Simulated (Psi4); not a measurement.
# SbH2Cl (SMILES [Cl][SbH2]) at U-wB97X-D/def2-SVPD (density fitting, core potential)

What is the vertical electron affinity of SbH2Cl at U-wB97X-D/def2-SVPD (density fitting, core potential)? Input form: an ASE script.

The calculation is run with Psi4 1.11.

## (1) The structure to begin with

SbH2Cl: 4 atoms, total charge 0, spin state singlet. SMILES: `[Cl][SbH2]`. Geometry: relaxed at PBE0-D4/def2-TZVP (4 decimals).

Bond lengths: Cl1–Sb2 2.356 Å, Sb2–H3 1.712 Å, Sb2–H4 1.713 Å. Angles: Cl1–Sb2–H3 94.4°, Cl1–Sb2–H4 94.4°, H3–Sb2–H4 90.3°.

## (2) Energy and gradient at U-wB97X-D/def2-SVPD (density fitting, core potential)

The input, clh2sb.sdf:

```

     RDKit          3D

  4  3  0  0  0  0  0  0  0  0999 V2000
   -1.7845    0.2887   -0.6315 Cl  0  0  0  0  0  0  0  0  0  0  0  0
    0.5021   -0.2753   -0.5776 Sb  0  0  0  0  0  3  0  0  0  0  0  0
    0.3797   -1.1837    0.8689 H   0  0  0  0  0  0  0  0  0  0  0  0
    0.9583    1.1100    0.3199 H   0  0  0  0  0  0  0  0  0  0  0  0
  2  1  1  0
  3  2  1  0
  4  2  1  0
M  END
$$$$
```

The input, run_ase.py:

```python
import numpy as np
from ase.calculators.psi4 import Psi4
from ase.io import read

a = read('clh2sb.sdf')
calc = Psi4(atoms=a, method='wb97x-d', basis='def2-SVPD', memory='1600MB', num_threads=1, charge=0, multiplicity=1, label='calc', reference='uks')
calc.psi4.set_options({'scf_type': 'df'})
a.calc = calc

forces = a.get_forces()
print(f'energy: {a.get_potential_energy():.6f} eV')
print('forces / eV A^-1')
print(np.round(forces, 5))
```

Command:

```sh
$ python run_ase.py
```

calc.dat:

```text
[...]
    !!!  WARNING: ECP capability is in beta. Please check occupations closely.  !!!
[...]
  Running in c1 symmetry.
[...]
  Nuclear repulsion =  108.227119676267151
[...]
  Multiplicity = 1
[...]
  Nalpha       = 21
  Nbeta        = 21
[...]
    Number of basis functions: 75
[...]
   @DF-UKS iter   1:  -701.46029819438888   -1.52303e+00   6.59313e-03 ADIIS/DIIS
[...]
   @DF-UKS iter  12:  -701.59904507266140   -2.61480e-12   3.50792e-09 DIIS
[...]
   @S^2 Observed:                2.131628207E-14
[...]
    Orbital Energies [Eh]
    ---------------------
    Alpha Occupied:
       1A   -101.672706     2A     -9.576972     3A     -7.329324
       4A     -7.322331     5A     -7.322005     6A     -5.866342
       7A     -4.095941     8A     -4.089759     9A     -4.084734
      10A     -1.438704    11A     -1.435801    12A     -1.431472
      13A     -1.428274    14A     -1.425247    15A     -0.905863
      16A     -0.679155    17A     -0.459950    18A     -0.454781
      19A     -0.416658    20A     -0.388932    21A     -0.347742
    Alpha Virtual:
      22A     -0.004092    23A      0.044252    24A      0.052785
      25A      0.120902    26A      0.134709    27A      0.145815
[...]
  @DF-UKS Final Energy:  -701.59904507266140
   => Energetics <=
    Nuclear Repulsion Energy =            108.2271196762671508
    One-Electron Energy =               -1271.9351201500880961
    Two-Electron Energy =                 496.6274462458273433
    DFT Exchange-Correlation Energy =     -34.5178242203727947
    Empirical Dispersion Energy =          -0.0006666242951861
    VV10 Nonlocal Energy =                  0.0000000000000000
    Total Energy =                       -701.5990450726615109
[...]
 Multipole Moments:
 ------------------------------------------------------------------------------------
     Multipole            Electronic (a.u.)      Nuclear  (a.u.)        Total (a.u.)
 ------------------------------------------------------------------------------------
 L = 1.  Multiply by 2.5417464519 to convert [e a0] to [Debye]
 Dipole X            :         33.7880040          -32.8013427            0.9866614
 Dipole Y            :         -9.1120169            8.8640745           -0.2479424
 Dipole Z            :         -2.4536614            2.4579182            0.0042569
 Magnitude           :                                                    1.0173467
[...]
  -Total Gradient:
     Atom            X                  Y                   Z
    ------   -----------------  -----------------  -----------------
       1        0.012361058506    -0.003089901001     0.000113575780
       2       -0.016826363485     0.005744952049     0.006311891646
       3        0.000137033675     0.000630898897    -0.001031160932
       4       -0.000272704487    -0.000985727817    -0.000636326371
[...]
```

The script printed:

```text
energy: -19091.482450 eV
forces / eV A^-1
[[-0.63563  0.15889 -0.00584]
 [ 0.86525 -0.29542 -0.32457]
 [-0.00705 -0.03244  0.05302]
 [ 0.01402  0.05069  0.03272]]
```

It took 6.3 s on 1 thread of Intel Xeon 6975P-C (Granite Rapids), shared host; peak memory 0.44 GiB.

## (3) The doublet anion, same level

The input, clh2sb.xyz:

```xyz
4
ClH2Sb
Cl    -1.784500     0.288700    -0.631500
Sb     0.502100    -0.275300    -0.577600
H      0.379700    -1.183700     0.868900
H      0.958300     1.110000     0.319900
```

The input, run.py:

```python
import numpy as np
from ase.calculators.psi4 import Psi4
from ase.io import read

mol = read('clh2sb.xyz')
calc = Psi4(atoms=mol, method='wb97x-d', basis='def2-SVPD', memory='1600MB', num_threads=1, charge=-1, multiplicity=2, label='calc', reference='uks')
calc.psi4.set_options({'scf_type': 'df'})
mol.calc = calc

forces = mol.get_forces()
print(f'energy: {mol.get_potential_energy():.6f} eV')
print('forces / eV A^-1')
print(np.round(forces, 5))
```

Command:

```sh
$ python run.py
```

calc.dat:

```text
[...]
    !!!  WARNING: ECP capability is in beta. Please check occupations closely.  !!!
[...]
  Running in c1 symmetry.
[...]
  Nuclear repulsion =  108.227119676267151
[...]
  Multiplicity = 2
[...]
  Nalpha       = 22
  Nbeta        = 21
[...]
    Number of basis functions: 75
[...]
   @DF-UKS iter   1:  -701.29084391770823   -1.35358e+00   8.86782e-03 ADIIS/DIIS
[...]
   @DF-UKS iter  16:  -701.59518200387390   -3.18323e-12   5.51270e-09 DIIS
[...]
   @S^2 Observed:                7.527836643E-01
[...]
    Orbital Energies [Eh]
    ---------------------
    Alpha Occupied:
       1A   -101.452621     2A     -9.359875     3A     -7.111079
       4A     -7.105843     5A     -7.105493     6A     -5.633199
       7A     -3.858646     8A     -3.858616     9A     -3.853942
      10A     -1.202985    11A     -1.201400    12A     -1.199237
      13A     -1.197055    14A     -1.195820    15A     -0.701001
      16A     -0.468615    17A     -0.262878    18A     -0.251807
      19A     -0.217676    20A     -0.189121    21A     -0.145296
      22A      0.011023
    Alpha Virtual:
      23A      0.210191    24A      0.227999    25A      0.253377
[...]
  @DF-UKS Final Energy:  -701.59518200387390
   => Energetics <=
    Nuclear Repulsion Energy =            108.2271196762671508
    One-Electron Energy =               -1281.1752647124385476
    Two-Electron Energy =                 505.9804408864811194
    DFT Exchange-Correlation Energy =     -34.6268112298885740
    Empirical Dispersion Energy =          -0.0006666242951861
    VV10 Nonlocal Energy =                  0.0000000000000000
    Total Energy =                       -701.5951820038739015
[...]
 Multipole Moments:
 ------------------------------------------------------------------------------------
     Multipole            Electronic (a.u.)      Nuclear  (a.u.)        Total (a.u.)
 ------------------------------------------------------------------------------------
 L = 1.  Multiply by 2.5417464519 to convert [e a0] to [Debye]
 Dipole X            :         33.1046036          -32.8013427            0.3032610
 Dipole Y            :         -8.9926781            8.8640745           -0.1286036
 Dipole Z            :         -2.6753404            2.4579182           -0.2174222
 Magnitude           :                                                    0.3946879
[...]
  -Total Gradient:
     Atom            X                  Y                   Z
    ------   -----------------  -----------------  -----------------
       1        0.087923734606    -0.022435354317    -0.001052990719
       2       -0.093757024491     0.026207330013     0.010699934398
       3        0.003314583727     0.001828343292    -0.003099397853
       4        0.001785491249    -0.004240415607    -0.001639531506
[...]
```

Standard output:

```text
energy: -19091.377330 eV
forces / eV A^-1
[[-4.52122  1.15367  0.05415]
 [ 4.82118 -1.34764 -0.55021]
 [-0.17044 -0.09402  0.15938]
 [-0.09181  0.21805  0.08431]]
```

It took 8.1 s on 1 thread of Intel Xeon 6975P-C (Granite Rapids), shared host; peak memory 0.43 GiB.

## (4) Summary of results

Level: U-wB97X-D/def2-SVPD (density fitting, core potential).

| quantity | value |
| --- | --- |
| singlet SbH2Cl: total energy | -701.59905 Eh |
| singlet SbH2Cl: dipole moment | 2.59 D |
| singlet SbH2Cl: HOMO energy | -9.46 eV |
| singlet SbH2Cl: LUMO energy | -0.11 eV |
| singlet SbH2Cl: HOMO–LUMO gap | 9.35 eV |
| singlet SbH2Cl: dispersion energy | -1.75 kJ/mol |
| doublet anion: total energy | -701.59518 Eh |
| doublet anion: HOMO energy (highest over α and β) | 0.30 eV |
| doublet anion: LUMO energy (lowest over α and β) | 5.21 eV |
| doublet anion: dispersion energy | -1.75 kJ/mol |
| doublet anion: ⟨S²⟩ | 0.753 |
| doublet anion: largest force on an atom | 5.036 eV/Å |
| vertical electron affinity (to the doublet anion) | -0.105 eV |

In words: The anion lies 0.11 eV (10.1 kJ/mol) above the neutral: the electron isn't bound at this level, and such a value depends on the basis. The HOMO (doublet anion) lies at positive energy, 0.30 eV; only total energies tell whether the electron is bound.
